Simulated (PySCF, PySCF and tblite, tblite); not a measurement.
# C7H5N2−: a path driven as rotation about a bond, and NMR exchange, part 2 of 2

PySCF and tblite. Atoms count from 0.

### 10 Shieldings, start: PBE0/pcSseg-1 in chloroform

Job settings and geometry (Å):

```
{"job": {"kind": "nmr", "xc": "PBE0", "basis": "pcSseg-1", "solvent": "chloroform", "pop": false}, "charge": -1, "multiplicity": 1}
C      2.893989     0.975780     0.482536
C      2.227966     0.075461     0.035478
C      1.571382    -1.030827    -0.514066
C      0.228389    -1.205962    -0.600530
C     -0.813843    -0.349957    -0.174815
C     -0.802029     0.905937     0.449567
N     -2.058598     1.320527     0.655098
C     -2.798859     0.310150     0.152446
N     -2.134797    -0.707605    -0.353203
H      3.407183     1.795886     0.889715
H      2.232199    -1.804864    -0.899175
H     -0.119451    -2.128150    -1.058802
H      0.045981     1.499605     0.745184
H     -3.880190     0.343547     0.168399
```

Standard output:

```text
coarse grid: 12832 points
cycle   1  E = -378.6707182959  dE =  1.590e+00  |g| = 5.033e-01  |ddm| = 3.928e+00
cycle   2  E = -378.6726468717  dE = -1.929e-03  |g| = 5.547e-01  |ddm| = 1.575e+00
cycle   3  E = -378.7411891577  dE = -6.854e-02  |g| = 1.020e-01  |ddm| = 7.078e-01
cycle   4  E = -378.7432105248  dE = -2.021e-03  |g| = 3.308e-02  |ddm| = 1.000e-01
cycle   5  E = -378.7434348996  dE = -2.244e-04  |g| = 9.812e-03  |ddm| = 3.677e-02
cycle   6  E = -378.7434527906  dE = -1.789e-05  |g| = 4.482e-03  |ddm| = 1.245e-02
cycle   7  E = -378.7434574062  dE = -4.616e-06  |g| = 8.517e-04  |ddm| = 4.921e-03
final grid: 127304 points
cycle   8  E = -378.7958242178  dE = -3.542e-05  |g| = 6.555e-03  |ddm| = 5.594e-02
cycle   9  E = -378.7958233235  dE =  8.943e-07  |g| = 7.018e-03  |ddm| = 1.662e-02
cycle  10  E = -378.7958347541  dE = -1.143e-05  |g| = 1.677e-03  |ddm| = 8.115e-03
cycle  11  E = -378.7958354085  dE = -6.544e-07  |g| = 3.040e-04  |ddm| = 1.541e-03
cycle  12  E = -378.7958354253  dE = -1.681e-08  |g| = 1.579e-04  |ddm| = 3.753e-04
cycle  13  E = -378.7958354310  dE = -5.694e-09  |g| = 2.969e-05  |ddm| = 1.439e-04
cycle  14  E = -378.7958354311  dE = -1.492e-10  |g| = 1.737e-05  |ddm| = 3.733e-05
converged SCF energy = -378.7958354311

GIAO shielding tensors (ppm)
atom      isotropic    diamagn.    paramagn.     s11        s22        s33       span
  0 C       96.516     261.731    -165.215     38.510     66.351    184.686    146.176
  1 C       93.659     254.944    -161.285     -7.104     -5.603    293.682    300.786
  2 C       99.497     255.402    -155.905     19.131    120.919    158.441    139.310
  3 C       36.936     251.044    -214.108    -85.995     46.496    150.308    236.303
  4 C       43.607     254.374    -210.767    -14.120     22.852    122.088    136.208
  5 C       47.786     253.270    -205.485    -33.309     41.783    134.883    168.192
  6 N      -28.873     338.994    -367.867   -204.338   -107.874    225.594    429.932
  7 C       37.153     252.976    -215.823    -42.389     52.409    101.439    143.828
  8 N      -28.697     335.059    -363.756   -206.008    -88.152    208.069    414.077
  9 H       28.268      34.935      -6.668     24.555     25.247     35.000     10.445
 10 H       26.772      28.630      -1.857     22.187     28.773     29.357      7.169
 11 H       24.440      30.198      -5.758     21.590     22.640     29.089      7.500
 12 H       23.242      34.526     -11.284     19.562     22.069     28.094      8.532
 13 H       24.416      29.977      -5.561     20.869     25.725     26.654      5.785
```

It took 33 s on 1 thread of Arm Neoverse N1, shared host; peak memory 0.91 GiB.

In short: HOMO -4.38 eV, LUMO 0.02 eV.

### 11 Single-point energy, saddle of leg 1: PBE0/pcSseg-1 in chloroform

Job settings and geometry (Å):

```
{"job": {"kind": "sp", "xc": "PBE0", "basis": "pcSseg-1", "solvent": "chloroform", "pop": false}, "charge": -1, "multiplicity": 1}
C      2.583688     0.497639     1.332487
C      2.099751    -0.179443     0.464769
C      1.612142    -0.989807    -0.577442
C      0.326102    -1.027052    -0.949009
C     -0.742821    -0.231521    -0.361471
C     -1.212135     0.999207    -0.786806
N     -2.239603     1.386411     0.007053
C     -2.350761     0.375688     0.866591
N     -1.491239    -0.631184     0.708444
H      2.948735     1.104163     2.106802
H      2.361676    -1.599245    -1.079943
H      0.056421    -1.682667    -1.779310
H     -0.854444     1.612342    -1.601907
H     -3.097513     0.365469     1.649743
```

Standard output:

```text
coarse grid: 12832 points
cycle   1  E = -378.6458823257  dE =  1.596e+00  |g| = 5.249e-01  |ddm| = 3.871e+00
cycle   2  E = -378.6458058081  dE =  7.652e-05  |g| = 5.838e-01  |ddm| = 1.637e+00
cycle   3  E = -378.7228497268  dE = -7.704e-02  |g| = 9.084e-02  |ddm| = 7.459e-01
cycle   4  E = -378.7243936169  dE = -1.544e-03  |g| = 3.340e-02  |ddm| = 9.141e-02
cycle   5  E = -378.7246154864  dE = -2.219e-04  |g| = 1.003e-02  |ddm| = 3.676e-02
cycle   6  E = -378.7246327550  dE = -1.727e-05  |g| = 5.087e-03  |ddm| = 1.262e-02
cycle   7  E = -378.7246389919  dE = -6.237e-06  |g| = 1.190e-03  |ddm| = 4.494e-03
final grid: 127304 points
cycle   8  E = -378.7773345813  dE = -3.525e-05  |g| = 6.339e-03  |ddm| = 5.158e-02
cycle   9  E = -378.7773342393  dE =  3.420e-07  |g| = 6.698e-03  |ddm| = 1.596e-02
cycle  10  E = -378.7773442487  dE = -1.001e-05  |g| = 1.414e-03  |ddm| = 7.683e-03
cycle  11  E = -378.7773447178  dE = -4.691e-07  |g| = 3.482e-04  |ddm| = 1.337e-03
cycle  12  E = -378.7773447436  dE = -2.574e-08  |g| = 1.369e-04  |ddm| = 3.426e-04
cycle  13  E = -378.7773447475  dE = -3.968e-09  |g| = 2.782e-05  |ddm| = 1.121e-04
cycle  14  E = -378.7773447477  dE = -1.638e-10  |g| = 9.950e-06  |ddm| = 3.252e-05
converged SCF energy = -378.7773447477
```

It took 18 s on 1 thread of Arm Neoverse N1, shared host; peak memory 0.67 GiB.

Key values: HOMO -4.44 eV, LUMO -0.02 eV.

### 12 Shieldings, end: PBE0/pcSseg-1 in chloroform

Job settings and geometry (Å):

```
{"job": {"kind": "nmr", "xc": "PBE0", "basis": "pcSseg-1", "solvent": "chloroform", "pop": false}, "charge": -1, "multiplicity": 1}
C      2.557365    -0.257208     1.825134
C      2.109235    -0.437900     0.721443
C      1.731886    -0.704059    -0.599750
C      0.503114    -0.477243    -1.123400
C     -0.644981     0.058690    -0.489855
C     -1.896925     0.271287    -1.087316
N     -2.746604     0.790853    -0.191176
C     -1.986912     0.878031     0.921216
N     -0.740225     0.465299     0.818824
H      2.857523    -0.062533     2.811527
H      2.513339    -1.126059    -1.229674
H      0.355386    -0.734404    -2.172010
H     -2.198603     0.070245    -2.105696
H     -2.389891     1.268456     1.845853
```

Standard output:

```text
coarse grid: 12832 points
cycle   1  E = -378.6642201283  dE =  1.597e+00  |g| = 5.191e-01  |ddm| = 3.921e+00
cycle   2  E = -378.6626696163  dE =  1.551e-03  |g| = 5.833e-01  |ddm| = 1.580e+00
cycle   3  E = -378.7384987864  dE = -7.583e-02  |g| = 1.106e-01  |ddm| = 7.339e-01
cycle   4  E = -378.7408088615  dE = -2.310e-03  |g| = 3.911e-02  |ddm| = 1.135e-01
cycle   5  E = -378.7410724935  dE = -2.636e-04  |g| = 1.845e-02  |ddm| = 4.889e-02
cycle   6  E = -378.7411506144  dE = -7.812e-05  |g| = 4.658e-03  |ddm| = 1.856e-02
cycle   7  E = -378.7411554342  dE = -4.820e-06  |g| = 1.544e-03  |ddm| = 5.005e-03
final grid: 127304 points
cycle   8  E = -378.7932166515  dE = -3.483e-05  |g| = 6.854e-03  |ddm| = 5.941e-02
cycle   9  E = -378.7932111689  dE =  5.483e-06  |g| = 8.423e-03  |ddm| = 1.612e-02
cycle  10  E = -378.7932278892  dE = -1.672e-05  |g| = 2.158e-03  |ddm| = 8.573e-03
cycle  11  E = -378.7932290091  dE = -1.120e-06  |g| = 3.635e-04  |ddm| = 1.740e-03
cycle  12  E = -378.7932290360  dE = -2.685e-08  |g| = 1.638e-04  |ddm| = 4.243e-04
cycle  13  E = -378.7932290423  dE = -6.322e-09  |g| = 3.349e-05  |ddm| = 1.625e-04
cycle  14  E = -378.7932290425  dE = -1.976e-10  |g| = 1.541e-05  |ddm| = 4.039e-05
converged SCF energy = -378.7932290425

GIAO shielding tensors (ppm)
atom      isotropic    diamagn.    paramagn.     s11        s22        s33       span
  0 C       99.390     264.111    -164.721     41.800     65.643    190.727    148.927
  1 C       93.811     251.758    -157.947     -7.108     -6.635    295.175    302.282
  2 C       98.413     252.789    -154.376     20.809    115.956    158.473    137.664
  3 C       41.350     250.879    -209.529    -80.287     48.254    156.084    236.371
  4 C       43.694     249.680    -205.985    -10.135     17.794    123.423    133.558
  5 C       44.530     254.589    -210.059    -38.525     50.016    122.100    160.625
  6 N      -24.432     343.089    -367.521   -198.365   -105.819    230.887    429.251
  7 C       35.432     253.726    -218.294    -42.228     52.783     95.742    137.969
  8 N      -19.040     328.003    -347.042   -211.787    -85.251    239.919    451.705
  9 H       28.525      35.546      -7.021     24.521     25.530     35.524     11.002
 10 H       26.864      28.227      -1.363     22.341     28.954     29.298      6.958
 11 H       24.809      31.266      -6.457     22.286     23.317     28.823      6.537
 12 H       24.424      32.793      -8.368     22.784     23.736     26.754      3.970
 13 H       24.284      31.534      -7.250     20.487     25.848     26.517      6.030
```

Run time: 34 s. Hardware: 1 thread of Arm Neoverse N1, shared host; peak memory 0.92 GiB.

Key values: HOMO -4.34 eV, LUMO 0.13 eV.

### 13 Second level: PBE0/pcSseg-1 + D3(BJ), IEF-PCM chloroform

Job settings and geometry (Å):

```
{"job": {"smiles": "C#C/C=C\\c1cnc[n-]1", "charge": -1, "mult": 1, "motion": "rotation", "what": "aryl carbonyl or vinyl", "atoms": [4, 3], "drives": [{"terms": [["t", [5, 4, 3, 2], 0.25], ["t", [5, 4, 3, 11], 0.25], ["t", [8, 4, 3, 2], 0.25], ["t", [8, 4, 3, 11], 0.25]], "by": 180, "n": 12}], "study": "path", "level": {"kind": "nmr", "xc": "PBE0", "basis": "pcSseg-1", "wide": true, "solvent": "chloroform"}, "fields": [60, 90, 400], "first": 1, "seed": 546, "kind": "pathvar"}, "charge": -1, "multiplicity": 1}
C      2.893989     0.975780     0.482536
C      2.227966     0.075461     0.035478
C      1.571382    -1.030827    -0.514066
C      0.228389    -1.205962    -0.600530
C     -0.813843    -0.349957    -0.174815
C     -0.802029     0.905937     0.449567
N     -2.058598     1.320527     0.655098
C     -2.798859     0.310150     0.152446
N     -2.134797    -0.707605    -0.353203
H      3.407183     1.795886     0.889715
H      2.232199    -1.804864    -0.899175
H     -0.119451    -2.128150    -1.058802
H      0.045981     1.499605     0.745184
H     -3.880190     0.343547     0.168399
```

Standard output:

```text
stationary points (kcal/mol above the start)
  n  kind          group   xTB      DFT    lowest mode
  0  minimum      Cs       0.00     0.00      62.8
  1  saddle       C1      11.48    11.72    -122.0
  2  minimum      Cs       2.14     1.77      61.3

GFN2-xTB energies: T/K, barrier G, reaction G (kcal/mol), k forward, k back (1/s)
 150.00    11.07     1.98   0.000459      0.354
 200.00    11.15     1.98       5.47        791
 250.00    11.24     1.98   1.55e+03   8.27e+04
 298.15    11.34     1.98   6.01e+04   1.69e+06
 350.00    11.47     1.98   1.01e+06   1.74e+07
 400.00    11.60     1.99    7.7e+06   9.37e+07
 500.00    11.88     2.00   1.34e+08      1e+09

PBE0/pcSseg-1 + D3(BJ) energies: T/K, barrier G, reaction G (kcal/mol), k forward, k back (1/s)
 150.00    15.29     2.85   3.26e-10   4.59e-06
 200.00    15.37     2.84   0.000134      0.171
 250.00    15.46     2.84      0.317       96.6
 298.15    15.56     2.84       48.5   5.87e+03
 350.00    15.69     2.85   2.34e+03    1.4e+05
 400.00    15.82     2.85   3.81e+04   1.38e+06
 500.00    16.10     2.87   1.91e+06   3.43e+07

PBE0/pcSseg-1 + D3(BJ), IEF-PCM chloroform energies: T/K, barrier G, reaction G (kcal/mol), k forward, k back (1/s)
 150.00    11.32     1.61   0.000203     0.0446
 200.00    11.39     1.60       2.97        167
 250.00    11.48     1.60        951   2.39e+04
 298.15    11.59     1.60   3.99e+04   5.96e+05
 350.00    11.71     1.61   7.11e+05   7.16e+06
 400.00    11.84     1.61   5.67e+06   4.31e+07
 500.00    12.12     1.63   1.05e+08   5.39e+08
```

Wall time 3.4 min (1 thread of Arm Neoverse N1, shared host); peak memory 0.92 GiB. This counts the runs that the step sums up.

Barriers by level (kcal/mol; entropies in cal/(mol K)). Zero-point and thermal terms come from xTB in every row. ΔG‡ leaves symmetry out; the rate counts equivalent paths (a factor of 2); effective ΔG‡, where given, is the barrier that would give that rate by Eyring's equation alone:

| level | ΔE‡ | with zero-point | ΔH‡ | ΔS‡ | ΔG‡ (298 K) | ΔE of reaction | k at 298 K (1/s) | effective ΔG‡ |
| --- | --- | --- | --- | --- | --- | --- | --- | --- |
| GFN2-xTB | 11.48 | 10.97 | 10.57 | -2.6 | 11.34 | 2.14 | 6e+04 | 10.93 |
| PBE0/pcSseg-1 + D3(BJ) | 15.70 | 15.19 | 14.79 | -2.6 | 15.56 | 3.01 | 48 | 15.15 |
| PBE0/pcSseg-1 + D3(BJ), IEF-PCM chloroform | 11.72 | 11.21 | 10.81 | -2.6 | 11.59 | 1.77 | 4e+04 | 11.18 |

### 14 What came out

The summary covers parts 1 to 2.

| quantity | value |
| --- | --- |
| barrier (PBE0/pcSseg-1 + D3(BJ)) | ΔE‡ 15.7, ΔG‡(298 K) 15.6 kcal/mol |
| barrier (GFN2-xTB) | ΔE‡ 11.5 kcal/mol |
| rate at 298 K | 48 s⁻¹ |
| end of the path | 3.0 kcal/mol from the start |

In words: DFT puts the top 15.7 kcal/mol above the start (xTB: 11.5); the rate from the DFT barrier is 48 s⁻¹ at 298 K. An error of 1.4 kcal/mol changes that rate tenfold. PBE0/pcSseg-1 + D3(BJ), IEF-PCM chloroform moves the barrier from 15.7 to 11.7 kcal/mol.
